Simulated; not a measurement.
# C2H9BOSi2: molecular dynamics, part 2 of 2

Purpose: to follow the molecule's vibrations and see whether its bonds hold. The start is relaxed first. Runs: 329 steps of 0.5 fs under a Langevin thermostat at 200 K; 400 steps of 0.5 fs at constant energy, with velocities drawn for 50 K. SMILES of the start: C[SiH2][SiH]1OB1C.

RKS PBE0-D4/STO-3G.

### 8 Snapshots as a file

Extended XYZ, with forces in eV/Å:

```xyz
15
time_fs=23.5 T=106 dE=0.1567
C    -1.012    1.450    1.676   -0.176   -0.166   -0.452
Si   -0.411   -0.300    2.003   -1.217   -0.127    0.052
Si    0.555   -1.329    0.278   -0.495    0.172    0.087
O     1.724   -0.269   -0.588   -0.241   -0.019    0.007
B     0.688   -0.584   -1.403    0.514    0.260   -0.656
C     0.401   -0.194   -2.894    0.140   -0.644   -0.094
H    -1.769    1.442    0.861    0.723    0.253    0.350
H    -1.528    1.800    2.567   -0.141    0.135    0.269
H    -0.203    2.173    1.473   -0.351   -0.349   -0.242
H    -1.610   -1.044    2.445    0.739    0.256   -0.287
H     0.494   -0.291    3.092    0.465    0.065    0.715
H     1.214   -2.545    0.653    0.236   -0.356   -0.002
H     0.239   -1.080   -3.515   -0.159   -0.390    0.098
H    -0.513    0.396   -3.008    0.147    0.377    0.022
H     1.269    0.290   -3.358   -0.183    0.534    0.131
15
time_fs=47.0 T=109 dE=0.1608
C    -1.050    1.456    1.737   -0.049   -0.843    1.542
Si   -0.392   -0.298    2.012   -1.313   -0.580   -0.383
Si    0.592   -1.338    0.257   -0.211    1.023   -0.230
O     1.724   -0.234   -0.655   -0.256   -0.151    0.204
B     0.707   -0.606   -1.454    0.166    0.227   -0.401
C     0.300   -0.233   -2.926    0.089    0.317    0.369
H    -1.663    1.547    0.866   -0.618    0.036   -0.913
H    -1.663    1.763    2.622    0.646   -0.208   -0.790
H    -0.211    2.130    1.636    0.347    0.562    0.001
H    -1.519   -1.190    2.361    0.537    0.587   -0.132
H     0.420   -0.243    3.173    0.594   -0.033    0.567
H     1.365   -2.503    0.542    0.224   -0.475    0.315
H    -0.038   -1.121   -3.478   -0.082    0.245   -0.098
H    -0.515    0.514   -2.888   -0.018   -0.406   -0.123
H     1.121    0.257   -3.476   -0.057   -0.301    0.070
15
time_fs=70.5 T=104 dE=0.1657
C    -1.028    1.401    1.765    0.657    0.748   -2.212
Si   -0.393   -0.335    2.032   -0.037   -0.175   -0.263
Si    0.608   -1.290    0.234   -0.523    0.282    0.159
O     1.713   -0.199   -0.687    0.166    0.245   -0.186
B     0.738   -0.626   -1.513   -0.566   -0.007   -0.121
C     0.198   -0.272   -2.960    0.634    0.285    0.873
H    -1.562    1.535    0.782    0.345   -0.374    1.153
H    -1.697    1.673    2.556   -0.705    0.341    0.707
H    -0.215    2.163    1.731   -0.410   -0.681    0.258
H    -1.521   -1.188    2.391    0.272    0.196   -0.024
H     0.493   -0.272    3.171    0.053   -0.154    0.052
H     1.391   -2.411    0.664    0.294   -0.362   -0.021
H    -0.332   -1.111   -3.430    0.213    0.131   -0.166
H    -0.507    0.558   -2.844   -0.380   -0.014    0.047
H     0.994    0.142   -3.593   -0.013   -0.460   -0.256
15
time_fs=94.0 T=93 dE=0.2070
C    -0.988    1.367    1.737   -0.940    0.292    1.988
Si   -0.374   -0.347    2.033    1.201   -0.225    0.572
Si    0.621   -1.236    0.239    0.110   -0.328   -0.207
O     1.677   -0.136   -0.758    0.365    0.162    0.771
B     0.682   -0.614   -1.508   -0.359    0.049   -0.208
C     0.150   -0.290   -2.923   -0.512   -0.359   -0.560
H    -1.432    1.459    0.779   -0.539    0.160   -1.429
H    -1.773    1.660    2.476    0.635   -0.375   -0.517
H    -0.211    2.100    1.830    0.762    0.623   -0.099
H    -1.477   -1.142    2.433   -0.580   -0.531    0.024
H     0.578   -0.442    3.149   -0.423    0.327   -0.375
H     1.460   -2.353    0.613    0.043   -0.055   -0.040
H    -0.466   -1.105   -3.310   -0.054   -0.366   -0.067
H    -0.555    0.548   -2.850    0.249    0.335   -0.095
H     0.906   -0.087   -3.692    0.043    0.291    0.241
15
time_fs=117.5 T=104 dE=0.1759
C    -0.952    1.402    1.738    0.362   -0.242   -1.122
Si   -0.344   -0.373    2.055    1.435    1.368    0.289
Si    0.672   -1.233    0.234    0.200   -0.349    0.178
O     1.637   -0.064   -0.752   -0.214    0.218   -0.106
B     0.601   -0.531   -1.484    0.015   -0.274   -0.046
C     0.063   -0.331   -2.932   -0.483    0.053   -0.607
H    -1.337    1.515    0.695    0.435   -0.059    0.751
H    -1.771    1.689    2.388   -0.232    0.012    0.459
H    -0.127    2.129    1.883   -0.456   -0.411   -0.137
H    -1.410   -1.247    2.337   -0.897   -0.536    0.343
H     0.534   -0.301    3.248   -0.507   -0.229   -0.701
H     1.589   -2.350    0.459   -0.292    0.224    0.134
H    -0.581   -1.141   -3.317    0.054    0.038    0.556
H    -0.546    0.591   -3.001    0.305   -0.164    0.004
H     0.867   -0.263   -3.672    0.277    0.351    0.005
15
time_fs=141.0 T=96 dE=0.1938
C    -0.894    1.376    1.714    0.097   -0.261    0.924
Si   -0.277   -0.356    2.055    0.506    0.025    0.248
Si    0.717   -1.241    0.235   -0.122   -0.022   -0.321
O     1.544    0.036   -0.760    0.047   -0.113    0.081
B     0.540   -0.495   -1.490    0.381   -0.167    0.775
C     0.008   -0.335   -2.946    1.052    0.256    0.159
H    -1.224    1.509    0.691   -0.291    0.098   -0.303
H    -1.725    1.569    2.420    0.369    0.275   -0.538
H    -0.078    2.079    1.910   -0.219    0.188   -0.021
H    -1.404   -1.171    2.376   -0.415   -0.331    0.029
H     0.506   -0.314    3.292   -0.020   -0.058   -0.538
H     1.623   -2.368    0.494   -0.128    0.526   -0.130
H    -0.650   -1.174   -3.135   -0.426   -0.164   -0.686
H    -0.495    0.615   -3.114   -0.592    0.199    0.165
H     0.847   -0.309   -3.667   -0.239   -0.452    0.155
15
time_fs=164.5 T=118 dE=0.1432
C    -0.842    1.389    1.714   -0.334   -0.388    0.055
Si   -0.231   -0.367    2.047   -0.745    0.251    0.132
Si    0.713   -1.209    0.225    0.435   -0.231   -0.233
O     1.477    0.131   -0.728   -0.839   -0.366   -0.755
B     0.521   -0.493   -1.480    0.602    0.137    0.618
C    -0.039   -0.331   -2.921   -0.617    0.201   -0.077
H    -1.170    1.445    0.671   -0.197    0.125    0.092
H    -1.690    1.653    2.367    0.179   -0.169   -0.262
H    -0.092    2.160    1.847    0.484    0.133    0.090
H    -1.421   -1.153    2.369    0.453    0.123    0.097
H     0.716   -0.420    3.127   -0.043    0.041    0.352
H     1.805   -2.139    0.461   -0.159   -0.029    0.090
H    -0.812   -1.071   -3.234    0.715    0.360    0.327
H    -0.502    0.667   -3.003    0.056   -0.101   -0.135
H     0.800   -0.349   -3.622    0.009   -0.089   -0.391
```

On run 1: Against a set 200 K the second half averages 102 K with a spread of 12 K; 12 meV/atom has gone into potential energy, and a thermostat that acts over some 1000 fs has not made it up in 164 fs. The bonds all hold.

### 9 Run 2

400 steps of 0.5 fs at constant energy, with velocities drawn for 50 K, from the relaxed start.

input.yaml reads:

```yaml
crystal:
  periodic: [false, false, false]
  atoms:
    - { symbol: C, position_ang: [-1.015054, 1.434246, 1.598528] }
    - { symbol: Si, position_ang: [-0.442097, -0.291099, 2.046283] }
    - { symbol: Si, position_ang: [0.457613, -1.334294, 0.27101] }
    - { symbol: O, position_ang: [1.718211, -0.279117, -0.502522] }
    - { symbol: B, position_ang: [0.767171, -0.569147, -1.406807] }
    - { symbol: C, position_ang: [0.514552, -0.208704, -2.904751] }
    - { symbol: H, position_ang: [-1.777227, 1.409924, 0.813875] }
    - { symbol: H, position_ang: [-1.446903, 1.942698, 2.465924] }
    - { symbol: H, position_ang: [-0.183778, 2.045962, 1.234922] }
    - { symbol: H, position_ang: [-1.571113, -1.055118, 2.526778] }
    - { symbol: H, position_ang: [0.506923, -0.205851, 3.134304] }
    - { symbol: H, position_ang: [1.13112, -2.570766, 0.617046] }
    - { symbol: H, position_ang: [0.472552, -1.115024, -3.523718] }
    - { symbol: H, position_ang: [-0.450195, 0.301919, -3.027378] }
    - { symbol: H, position_ang: [1.296225, 0.443571, -3.314294] }
basis:
  gaussian: { orbitals: STO-3G }
hamiltonian:
  xc: pbe0
  dispersion: d4
md:
  timestep: 0.5
  n_steps: 400
  ensemble: nve
  temperature: 50.0
  initial_velocities: maxwell_boltzmann
  seed: 705198
scf:
  lower_state_search: "off"
```

Command:

```
> dft run input.yaml --threads 1 --pin off --max-ram 2048MiB --backend cpu --events-out ev --progress --plain --runs-dir out
```

What it wrote, cut to the lines that bear on the results:

```text
Warning: RAYON_NUM_THREADS=1 ignored (pool sized by the plan → 1); use --threads N
[...]
Functional definition: PBE0
[...]
654 factors; integrals over basis functions are off by at most 1.8e-5 eV
[...]
mean field -20444.47487611 eV, -751.3205939344 hartree, gradient 6.6e-6 eV, S^2 0.000000; 0 other end points of the search recorded, 0 dependent functions left out
[...]
reference -20444.47489833 eV, -751.3205947507 hartree; 31, 31 occupied and 16, 16 virtual orbitals, 654 factors
md step     0: t =     0.00 fs  T =    50.0 K  F+E_penalty+E_count = -20444.76732616 eV  E_kin = 0.084019 eV  conserved = -20444.68330716 eV  (14 SCF iters)
[...]
md step    19: t =     9.50 fs  T =    28.9 K  F+E_penalty+E_count = -20444.73169277 eV  E_kin = 0.048493 eV  conserved = -20444.68320006 eV  (13 SCF iters)
[...]
md step    38: t =    19.00 fs  T =    38.9 K  F+E_penalty+E_count = -20444.74871047 eV  E_kin = 0.065436 eV  conserved = -20444.68327496 eV  (13 SCF iters)
[...]
md step    57: t =    28.50 fs  T =    28.2 K  F+E_penalty+E_count = -20444.73050788 eV  E_kin = 0.047315 eV  conserved = -20444.68319265 eV  (13 SCF iters)
[...]
md step    76: t =    38.00 fs  T =    29.3 K  F+E_penalty+E_count = -20444.73243365 eV  E_kin = 0.049206 eV  conserved = -20444.68322789 eV  (13 SCF iters)
md step    77: t =    38.50 fs  T =    28.1 K  F+E_penalty+E_count = -20444.73036426 eV  E_kin = 0.047201 eV  conserved = -20444.68316313 eV  (13 SCF iters)
md step    78: t =    39.00 fs  T =    25.6 K  F+E_penalty+E_count = -20444.72611758 eV  E_kin = 0.043071 eV  conserved = -20444.68304682 eV  (13 SCF iters)
```

### 10 The log goes on: dynamics from the start

The log, continued, cut to the lines that bear on the results:

```text
md step    79: t =    39.50 fs  T =    23.0 K  F+E_penalty+E_count = -20444.72150513 eV  E_kin = 0.038579 eV  conserved = -20444.68292641 eV  (13 SCF iters)
[...]
md step   105: t =    52.50 fs  T =    24.0 K  F+E_penalty+E_count = -20444.72346014 eV  E_kin = 0.040315 eV  conserved = -20444.68314478 eV  (13 SCF iters)
[...]
md step   131: t =    65.50 fs  T =    23.9 K  F+E_penalty+E_count = -20444.72324907 eV  E_kin = 0.040145 eV  conserved = -20444.68310376 eV  (13 SCF iters)
[...]
md step   157: t =    78.50 fs  T =    19.4 K  F+E_penalty+E_count = -20444.71542024 eV  E_kin = 0.032524 eV  conserved = -20444.68289592 eV  (12 SCF iters)
[...]
md step   183: t =    91.50 fs  T =    17.2 K  F+E_penalty+E_count = -20444.71171678 eV  E_kin = 0.028834 eV  conserved = -20444.68288276 eV  (13 SCF iters)
md step   184: t =    92.00 fs  T =    15.5 K  F+E_penalty+E_count = -20444.70885022 eV  E_kin = 0.026029 eV  conserved = -20444.68282105 eV  (13 SCF iters)
```

### 11 The log goes on: dynamics from the start

The log, continued, cut to the lines that bear on the results:

```text
md step   185: t =    92.50 fs  T =    15.7 K  F+E_penalty+E_count = -20444.70919081 eV  E_kin = 0.026351 eV  conserved = -20444.68284003 eV  (13 SCF iters)
[...]
md step   206: t =   103.00 fs  T =    24.9 K  F+E_penalty+E_count = -20444.72491681 eV  E_kin = 0.041887 eV  conserved = -20444.68302953 eV  (13 SCF iters)
[...]
md step   227: t =   113.50 fs  T =    24.8 K  F+E_penalty+E_count = -20444.72490253 eV  E_kin = 0.041750 eV  conserved = -20444.68315271 eV  (13 SCF iters)
[...]
md step   248: t =   124.00 fs  T =    28.5 K  F+E_penalty+E_count = -20444.73099301 eV  E_kin = 0.047965 eV  conserved = -20444.68302848 eV  (13 SCF iters)
[...]
md step   399: t =   199.50 fs  T =    16.9 K  F+E_penalty+E_count = -20444.71140762 eV  E_kin = 0.028385 eV  conserved = -20444.68302269 eV  (14 SCF iters)
[...]
Atom 7 at    -1.125333     2.048203     2.474133 Å, force     0.001972    -0.089951     0.175874 eV/Å
Atom 8 at    -0.162224     1.980349     1.025450 Å, force     0.293182    -0.107295    -0.221530 eV/Å
Atom 9 at    -1.687520    -1.014707     2.398942 Å, force     0.028418    -0.032363     0.111668 eV/Å
Atom 10 at     0.424547    -0.325984     3.181940 Å, force    -0.179662    -0.028059    -0.165271 eV/Å
Atom 11 at     1.232924    -2.526002     0.626386 Å, force     0.022755     0.051325     0.028554 eV/Å
Atom 12 at     0.246891    -1.165777    -3.432439 Å, force    -0.027374    -0.486111    -0.280114 eV/Å
Atom 13 at    -0.365179     0.392193    -2.985508 Å, force     0.075862     0.256740    -0.095668 eV/Å
Atom 14 at     1.375248     0.207641    -3.436485 Å, force    -0.584610    -0.155369     0.427419 eV/Å
Dipole moment:    -0.205428    -0.096640     0.083232 e Å
Checks for a lower state left out: stability, starts, cluster_reference, orbital_swaps, neighbouring_geometries, increment
```

Run time: 11 min. Hardware: 1 thread of Intel Xeon 6975P-C (Granite Rapids), shared host; peak memory 0.13 GiB.

### 12 What the atoms did

The trajectory, every 16 steps (energies from step 0):

| time (fs) | T (K) | potential energy change (meV/atom) | total energy change (meV/atom) |
| --- | --- | --- | --- |
| 0.0 | 50 | 0.0 | 0.00 |
| 8.0 | 23 | 3.1 | 0.02 |
| 16.0 | 24 | 3.0 | 0.03 |
| 24.0 | 28 | 2.4 | 0.01 |
| 32.0 | 27 | 2.6 | 0.02 |
| 40.0 | 21 | 3.3 | 0.03 |
| 48.0 | 24 | 2.9 | 0.01 |
| 56.0 | 26 | 2.7 | 0.01 |
| 64.0 | 18 | 3.7 | 0.03 |
| 72.0 | 19 | 3.5 | 0.02 |
| 80.0 | 26 | 2.7 | 0.01 |
| 88.0 | 23 | 3.0 | 0.02 |
| 96.0 | 22 | 3.2 | 0.02 |
| 104.0 | 28 | 2.5 | 0.01 |
| 112.0 | 22 | 3.2 | 0.02 |
| 120.0 | 29 | 2.4 | 0.03 |
| 128.0 | 35 | 1.7 | 0.01 |
| 136.0 | 26 | 2.7 | 0.02 |
| 144.0 | 19 | 3.5 | 0.03 |
| 152.0 | 27 | 2.6 | 0.02 |
| 160.0 | 25 | 2.8 | 0.01 |
| 168.0 | 21 | 3.2 | 0.03 |
| 176.0 | 26 | 2.7 | 0.02 |
| 184.0 | 24 | 2.9 | 0.01 |
| 192.0 | 22 | 3.2 | 0.03 |
| 200.0 | 13 | 4.1 | 0.03 |

time (fs), T (K) and a bar:
```
      0.0         50 ##############################
      8.5         25 ##########
     17.5         30 ##############
     26.0         18 ####
     35.0         19 #####
     43.5         24 #########
     52.0         25 ##########
     61.0         26 ###########
     69.5         22 #######
     78.5         19 #####
     87.0         23 ########
     95.5         23 ########
    104.5         28 ############
    113.0         25 #########
    121.5         28 ############
    130.5         28 ############
    139.0         22 #######
    148.0         27 ###########
    156.5         28 ############
    165.0         26 ##########
    174.0         27 ###########
    182.5         17 ###
    191.5         20 #####
    200.0         13
```

Maxima of the velocity power spectrum (cm⁻¹, relative height; resolution about 330 cm⁻¹): 880 (92), 1670 (60), 2670 (18), 3540 (77).

### 13 Positions and forces

Extended XYZ, with forces in eV/Å:

```xyz
15
time_fs=28.5 T=28 dE=0.0368
C    -1.013    1.430    1.599   -0.151    0.499   -0.225
Si   -0.446   -0.286    2.052    0.126   -0.292    0.249
Si    0.474   -1.338    0.284   -0.135    0.345   -0.170
O     1.713   -0.277   -0.529    0.071   -0.242    0.372
B     0.752   -0.589   -1.413    0.048   -0.050   -0.028
C     0.514   -0.197   -2.908   -0.193   -0.076    0.050
H    -1.572    1.433    0.655    0.052   -0.080    0.090
H    -1.666    1.890    2.351    0.074   -0.205    0.070
H    -0.166    2.110    1.464    0.066   -0.047   -0.011
H    -1.594   -1.059    2.485    0.104    0.054   -0.001
H     0.487   -0.231    3.175   -0.255    0.028   -0.279
H     1.079   -2.597    0.667    0.192    0.032   -0.107
H     0.359   -1.078   -3.543    0.031   -0.047    0.021
H    -0.407    0.399   -2.980    0.057    0.085   -0.106
H     1.343    0.386   -3.333   -0.087   -0.004    0.076
15
time_fs=57.0 T=28 dE=0.0370
C    -1.010    1.441    1.595    0.088   -0.181   -0.068
Si   -0.452   -0.296    2.039   -0.232    0.207   -0.133
Si    0.480   -1.329    0.279   -0.061   -0.177    0.151
O     1.723   -0.291   -0.516    0.100    0.295   -0.016
B     0.753   -0.566   -1.405    0.285   -0.191    0.099
C     0.491   -0.210   -2.895   -0.124    0.331   -0.126
H    -1.449    1.482    0.589   -0.018    0.027    0.229
H    -1.748    1.811    2.319    0.112    0.029   -0.160
H    -0.145    2.111    1.607   -0.104    0.115   -0.006
H    -1.601   -1.048    2.490    0.035   -0.066    0.001
H     0.466   -0.200    3.143    0.105   -0.050    0.176
H     1.193   -2.531    0.668   -0.092   -0.046   -0.104
H     0.237   -1.107   -3.472    0.003   -0.003   -0.114
H    -0.369    0.470   -2.957   -0.102   -0.075   -0.065
H     1.329    0.308   -3.387    0.005   -0.215    0.136
15
time_fs=85.5 T=26 dE=0.0401
C    -1.002    1.449    1.594   -0.068   -0.211    0.126
Si   -0.457   -0.300    2.035   -0.312    0.284   -0.360
Si    0.484   -1.329    0.272    0.032   -0.151    0.203
O     1.737   -0.270   -0.499    0.038    0.021   -0.109
B     0.781   -0.571   -1.396   -0.077    0.038   -0.319
C     0.465   -0.224   -2.888    0.180    0.079   -0.017
H    -1.502    1.483    0.616    0.158    0.037    0.187
H    -1.712    1.824    2.344    0.114   -0.044   -0.127
H    -0.148    2.133    1.580   -0.020    0.047   -0.134
H    -1.647   -1.024    2.401   -0.040   -0.162    0.103
H     0.403   -0.249    3.186    0.151   -0.032    0.175
H     1.160   -2.581    0.557   -0.042    0.047    0.156
H     0.128   -1.096   -3.458    0.025   -0.198    0.060
H    -0.374    0.484   -2.914    0.101    0.182   -0.096
H     1.326    0.207   -3.425   -0.241    0.066    0.151
15
time_fs=114.5 T=22 dE=0.0470
C    -0.981    1.441    1.603   -0.303    0.454   -0.287
Si   -0.481   -0.305    2.025    0.279   -0.089    0.474
Si    0.491   -1.334    0.295    0.385    0.242   -0.589
O     1.741   -0.250   -0.514   -0.718   -0.352   -0.061
B     0.775   -0.585   -1.402    0.156    0.228    0.040
C     0.461   -0.218   -2.902    0.890    0.526    0.260
H    -1.617    1.502    0.708    0.034   -0.198    0.197
H    -1.529    1.930    2.419    0.087   -0.161   -0.038
H    -0.107    2.059    1.387    0.165    0.011    0.077
H    -1.641   -1.069    2.440    0.085    0.077    0.004
H     0.459   -0.264    3.142   -0.336   -0.004   -0.187
H     1.211   -2.535    0.663   -0.014   -0.040    0.023
H     0.118   -1.087   -3.460   -0.146   -0.217   -0.247
H    -0.308    0.561   -2.973   -0.240   -0.098    0.124
H     1.350    0.209   -3.413   -0.325   -0.378    0.211
15
time_fs=143.0 T=22 dE=0.0469
C    -0.966    1.449    1.599   -0.176   -0.147    0.086
Si   -0.484   -0.304    2.037   -0.094   -0.355   -0.347
Si    0.510   -1.334    0.280   -0.326   -0.101    0.783
O     1.696   -0.237   -0.512    0.119    0.055   -0.122
B     0.753   -0.603   -1.401    0.012    0.374   -0.424
C     0.486   -0.215   -2.894    0.745    0.018   -0.040
H    -1.788    1.426    0.873    0.156    0.174    0.025
H    -1.305    2.010    2.477   -0.004   -0.070   -0.047
H    -0.123    1.988    1.167    0.038    0.134   -0.140
H    -1.694   -1.047    2.334    0.127    0.079    0.124
H     0.356   -0.318    3.212    0.022   -0.006    0.046
H     1.229   -2.533    0.659    0.026   -0.026   -0.019
H     0.151   -1.064   -3.486   -0.130   -0.418   -0.152
H    -0.304    0.539   -2.981    0.102    0.231    0.043
H     1.421    0.158   -3.367   -0.617    0.060    0.185
15
time_fs=171.5 T=21 dE=0.0498
C    -0.940    1.447    1.591   -0.327   -0.405    0.105
Si   -0.490   -0.322    2.029    0.133    0.404   -0.377
Si    0.497   -1.334    0.286   -0.084   -0.190    0.041
O     1.681   -0.211   -0.490   -0.124    0.048   -0.260
B     0.758   -0.579   -1.405    0.289    0.250    0.208
C     0.499   -0.233   -2.909    0.718    0.551   -0.028
H    -1.847    1.495    0.979    0.016    0.024    0.061
H    -1.117    2.004    2.515   -0.026    0.181   -0.106
H    -0.142    1.932    1.032    0.209    0.160   -0.018
H    -1.663   -1.038    2.452   -0.141   -0.105    0.083
H     0.421   -0.240    3.134    0.151   -0.150    0.292
H     1.259   -2.503    0.688   -0.039   -0.002   -0.089
H     0.193   -1.129   -3.441   -0.179   -0.286   -0.406
H    -0.295    0.515   -3.021   -0.215   -0.080    0.108
H     1.387    0.200   -3.423   -0.379   -0.401    0.387
15
time_fs=200.0 T=13 dE=0.0618
C    -0.927    1.445    1.584   -0.370   -0.016    0.297
Si   -0.471   -0.325    2.035    0.064    0.378   -0.010
Si    0.466   -1.346    0.274    0.400    0.231   -0.162
O     1.672   -0.168   -0.482   -0.029   -0.344    0.480
B     0.782   -0.560   -1.395   -0.150    0.046   -0.373
C     0.515   -0.257   -2.902    0.387    0.354   -0.091
H    -1.849    1.467    0.995    0.067   -0.058   -0.122
H    -1.125    2.048    2.474    0.002   -0.090    0.176
H    -0.162    1.980    1.025    0.293   -0.107   -0.222
H    -1.688   -1.015    2.399    0.028   -0.032    0.112
H     0.424   -0.326    3.182   -0.180   -0.028   -0.165
H     1.233   -2.526    0.626    0.023    0.051    0.029
H     0.247   -1.166   -3.432   -0.027   -0.486   -0.280
H    -0.365    0.392   -2.986    0.076    0.257   -0.096
H     1.375    0.208   -3.437   -0.585   -0.155    0.427
```

On run 2: The temperature starts at 50 K and averages 25 K in the second half, where it ranges from 13 to 36 K; a mean near half the start is what vibrations about a minimum give, since they share energy equally between motion and strain. The total energy strays from its start by at most 0.03 meV/atom, 1.2 % of the mean kinetic energy, so a step of 0.5 fs is short enough over this time. No bond forms or breaks.

### 14 Outcome

What follows sums up all 2 parts.

```
                                 quantity                                    value
                  relaxation of the start                 17 moves, 1.569 eV lower
                            run 1: length                      329 steps of 0.5 fs
  run 1: temperature, first and last step                            187 and 118 K
          run 1: temperature, second half             mean 102 K, from 70 to 131 K
     run 1: potential energy, second half  +12 meV/atom from this run's first step
            run 1: bonds formed or broken                                        0
                            run 2: length                      400 steps of 0.5 fs
  run 2: temperature, first and last step                              50 and 13 K
          run 2: temperature, second half               mean 25 K, from 13 to 36 K
     run 2: potential energy, second half   +3 meV/atom from this run's first step
run 2: largest change of the total energy                            0.03 meV/atom
            run 2: bonds formed or broken                                        0
```

**Reading.** Mean temperatures of the second halves: 102 K, 25 K. No bond formed or broke in any run. Averages from a run of 200 fs with 15 atoms are rough. The nuclei move classically, without zero-point motion, which matters most for hydrogen. The basis is very small, so the numbers are rough.
